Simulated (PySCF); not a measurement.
# AlSiH3ClF (SMILES [F][Al]([SiH3])[Cl]): levels of theory compared

Aim: a comparison of 4 runs (HF/3-21G, PBE0/def2-SVP, TPSS/pcseg-1, wB97X/def2-SVP) of AlSiH3ClF. 

The calculation is run with PySCF 2.14.0.

1 further run of the same task is left out (set aside as unsound or not needed).

## 1. The structure to begin with

AlSiH3ClF: 7 atoms, total charge 0, spin state singlet. As SMILES, `[F][Al]([SiH3])[Cl]`. The coordinates come from a PBE0-D4/def2-TZVP relaxation.

Bond lengths: F1–Al2 1.645 Å, Al2–Si3 2.432 Å, Al2–Cl4 2.088 Å, Si3–H5 1.488 Å, Si3–H6 1.488 Å, Si3–H7 1.486 Å. Angles: F1–Al2–Si3 119.9°, F1–Al2–Cl4 116.6°, Si3–Al2–Cl4 123.5°, Al2–Si3–H5 109.7°, Al2–Si3–H6 109.8°, Al2–Si3–H7 110.9°, H5–Si3–H6 108.4°, H5–Si3–H7 109.0°, H6–Si3–H7 109.0°.

## 2. Energy and gradient at HF/3-21G (run 1)

calc.py

```python
import pyscf.grad
from pyscf import gto, scf

mol = gto.M(
    atom=[
    ('F', (-0.456800, -2.434100, 0.809200)),
    ('Al', (-0.779600, -1.077000, -0.062600)),
    ('Si', (0.707200, 0.841800, 0.088400)),
    ('Cl', (-2.489200, -1.118300, -1.261400)),
    ('H', (2.075200, 0.453200, -0.349700)),
    ('H', (0.781900, 1.311300, 1.498400)),
    ('H', (0.222600, 1.955200, -0.768100)),
],
    verbose=4,
    max_memory=1860,
    basis='3-21g',
    charge=0,
)

calc0 = scf.RHF(mol)
calc0.conv_tol = 1e-10
calc0.kernel()
if not calc0.converged:
    calc0 = calc0.newton().run(calc0.mo_coeff, calc0.mo_occ)

e_final = calc0.e_tot
print('E = %.10f Eh' % e_final)
grad = calc0.Gradients().kernel()
dip = calc0.dip_moment()
pop, q = calc0.mulliken_pop()
```

Run with:

```bash
$ OMP_NUM_THREADS=1 python calc.py
```

What it wrote:

```text
PySCF version 2.14.0

[... 61 lines left out ...]
converged SCF energy = -1086.07390979678
[... 14 lines left out ...]
Dipole moment(X, Y, Z, Debye):  1.85597,  1.61246,  0.56134
[... 62 lines left out ...]
charge of    6H =     -0.14103
```

It took 3.6 s on 1 thread of Intel Xeon at 2.70GHz, shared host; peak memory 0.12 GiB.

## 3. Energy and forces at PBE0/def2-SVP (run 2)

input.py

```python
# [F][Al]([SiH3])[Cl]
from pyscf import gto, dft

mol = gto.M(
    atom='''
F     -0.456800    -2.434100     0.809200
Al    -0.779600    -1.077000    -0.062600
Si     0.707200     0.841800     0.088400
Cl    -2.489200    -1.118300    -1.261400
H      2.075200     0.453200    -0.349700
H      0.781900     1.311300     1.498400
H      0.222600     1.955200    -0.768100
''',
    charge=0,
    basis='def2-svp',
    max_memory=1860,
    verbose=3,
)

ks = dft.RKS(mol, xc='pbe0')
ks.grids.level = 5
ks.conv_tol = 1e-10
ks.kernel()
if not ks.converged:
    ks = ks.newton().run(ks.mo_coeff, ks.mo_occ)

energy = ks.e_tot
print('E = %.10f Eh' % energy)
grad = ks.nuc_grad_method().kernel()
ks.analyze()
```

Run with:

```bash
$ OMP_NUM_THREADS=1 python input.py
```

What it wrote:

```text
converged SCF energy = -1093.03016922047
[... 14 lines left out ...]
MO #3   energy= -56.2013638405158  occ= 2
[... 9 lines left out ...]
MO #13  energy= -3.67897883151581  occ= 2
[... 9 lines left out ...]
MO #23  energy= -0.414595958801379 occ= 2
[... 9 lines left out ...]
MO #33  energy= 0.0630183437470183 occ= 0
[... 9 lines left out ...]
MO #43  energy= 0.34336285493442   occ= 0
[... 9 lines left out ...]
MO #53  energy= 0.649257812036642  occ= 0
[... 9 lines left out ...]
MO #63  energy= 0.981896160149973  occ= 0
[... 9 lines left out ...]
MO #73  energy= 1.71192792433124   occ= 0
[... 9 lines left out ...]
MO #83  energy= 3.46766940544217   occ= 0
[... 8 lines left out ...]
Dipole moment(X, Y, Z, Debye):  0.83025,  1.31696, -0.03028
```

Wall time 22 s (1 thread of Intel Xeon at 2.70GHz, shared host); peak memory 0.81 GiB.

## 4. Energy and gradient at TPSS/pcseg-1 (run 3)

input.py

```python
from pyscf import gto, dft

system = gto.Mole()
system.atom = '''
F       -0.456800      -2.434100       0.809200
Al      -0.779600      -1.077000      -0.062600
Si       0.707200       0.841800       0.088400
Cl      -2.489200      -1.118300      -1.261400
H        2.075200       0.453200      -0.349700
H        0.781900       1.311300       1.498400
H        0.222600       1.955200      -0.768100
'''
system.verbose = 4
system.max_memory = 1860
system.basis = 'pcseg-1'
system.build()

mf = dft.RKS(system, xc='tpss')
mf.conv_tol = 1e-10
mf.grids.level = 5
mf.kernel()
if not mf.converged:
    mf = mf.newton().run(mf.mo_coeff, mf.mo_occ)

e_tot = mf.e_tot
print('Final energy', e_tot)
grad = mf.nuc_grad_method().kernel()
dip = mf.dip_moment()
pop, q = mf.mulliken_pop()
```

Run with:

```bash
$ OMP_NUM_THREADS=1 python input.py
```

What it wrote:

```text
PySCF version 2.14.0

[... 76 lines left out ...]
converged SCF energy = -1093.92494738607
Final energy -1093.924947386066
[... 14 lines left out ...]
Dipole moment(X, Y, Z, Debye):  1.07735,  1.47419,  0.07144
[... 91 lines left out ...]
charge of    6H =     -0.05879
```

Wall time 48 s (1 thread of Intel Xeon at 2.70GHz, shared host); peak memory 0.85 GiB.

## 5. Energy and forces at wB97X/def2-SVP (run 4)

job.py

```python
from pyscf import gto, dft

mol = gto.Mole()
mol.atom = '''
F     -0.863227    -4.599782     1.529166
Al    -1.473230    -2.035235    -0.118297
Si     1.336414     1.590771     0.167052
Cl    -4.703906    -2.113281    -2.383701
H      3.921560     0.856424    -0.660837
H      1.477577     2.477998     2.831566
H      0.420653     3.694793    -1.451499
'''
mol.verbose = 3
mol.charge = 0
mol.basis = 'def2-svp'
mol.spin = 0
mol.unit = 'bohr'
mol.max_memory = 1860
mol.build()

mf = dft.RKS(mol)
mf.xc = 'wb97x'
mf.conv_tol = 1e-10
mf.grids.level = 5
mf.kernel()
if not mf.converged:
    mf = mf.newton().run(mf.mo_coeff, mf.mo_occ)

e_tot = mf.e_tot
print('E = %.10f Eh' % e_tot)
grad = mf.nuc_grad_method().kernel()
mf.analyze()
```

Run with:

```bash
$ OMP_NUM_THREADS=1 python job.py
```

What it wrote:

```text
converged SCF energy = -1093.48349326927
[... 14 lines left out ...]
MO #3   energy= -56.099239398917   occ= 2
[... 9 lines left out ...]
MO #13  energy= -3.75149809557082  occ= 2
[... 9 lines left out ...]
MO #23  energy= -0.505351904260074 occ= 2
[... 9 lines left out ...]
MO #33  energy= 0.142743369747876  occ= 0
[... 9 lines left out ...]
MO #43  energy= 0.428499357001546  occ= 0
[... 9 lines left out ...]
MO #53  energy= 0.742856607275904  occ= 0
[... 9 lines left out ...]
MO #63  energy= 1.08119141986129   occ= 0
[... 9 lines left out ...]
MO #73  energy= 1.81381315519642   occ= 0
[... 9 lines left out ...]
MO #83  energy= 3.5607886390357    occ= 0
[... 8 lines left out ...]
Dipole moment(X, Y, Z, Debye):  0.86882,  1.26719,  0.02096
```

Wall time 32 s (1 thread of Intel Xeon at 2.70GHz, shared host); peak memory 0.81 GiB.

## 6. Overview of the runs

```csv
run,level,integration grid,energy (Eh),dipole moment (D),HOMO energy (eV),LUMO energy (eV),wall time
1,HF/3-21G,–,-1086.073910,2.52,-11.29,1.02,3.6 s
2,PBE0/def2-SVP,5,-1093.030169,1.56,-8.46,-1.53,22 s
3,TPSS/pcseg-1,5,-1093.924947,1.83,-7.60,-2.29,48 s
4,wB97X/def2-SVP,5,-1093.483493,1.54,-10.72,0.48,32 s
```

## 7. Results

| quantity | value |
| --- | --- |
| run 4: total energy | -1093.48349 Eh |
| run 4: dipole moment | 1.54 D |
| run 4: HOMO energy | -10.72 eV |
| run 4: LUMO energy | 0.48 eV |
| run 4: HOMO–LUMO gap | 11.20 eV |
| run 4: largest force on an atom | 0.620 eV/Å |

What this shows: The dipole moment (its size) runs from 1.54 D (wB97X/def2-SVP) to 2.52 D (HF/3-21G). The two ends differ in method and basis. The HOMO–LUMO gap runs from 5.31 eV (TPSS/pcseg-1) to 12.30 eV (HF/3-21G). Totals of different functionals can't be ranked against each other. All runs together took 1.8 min, the longest 48 s.
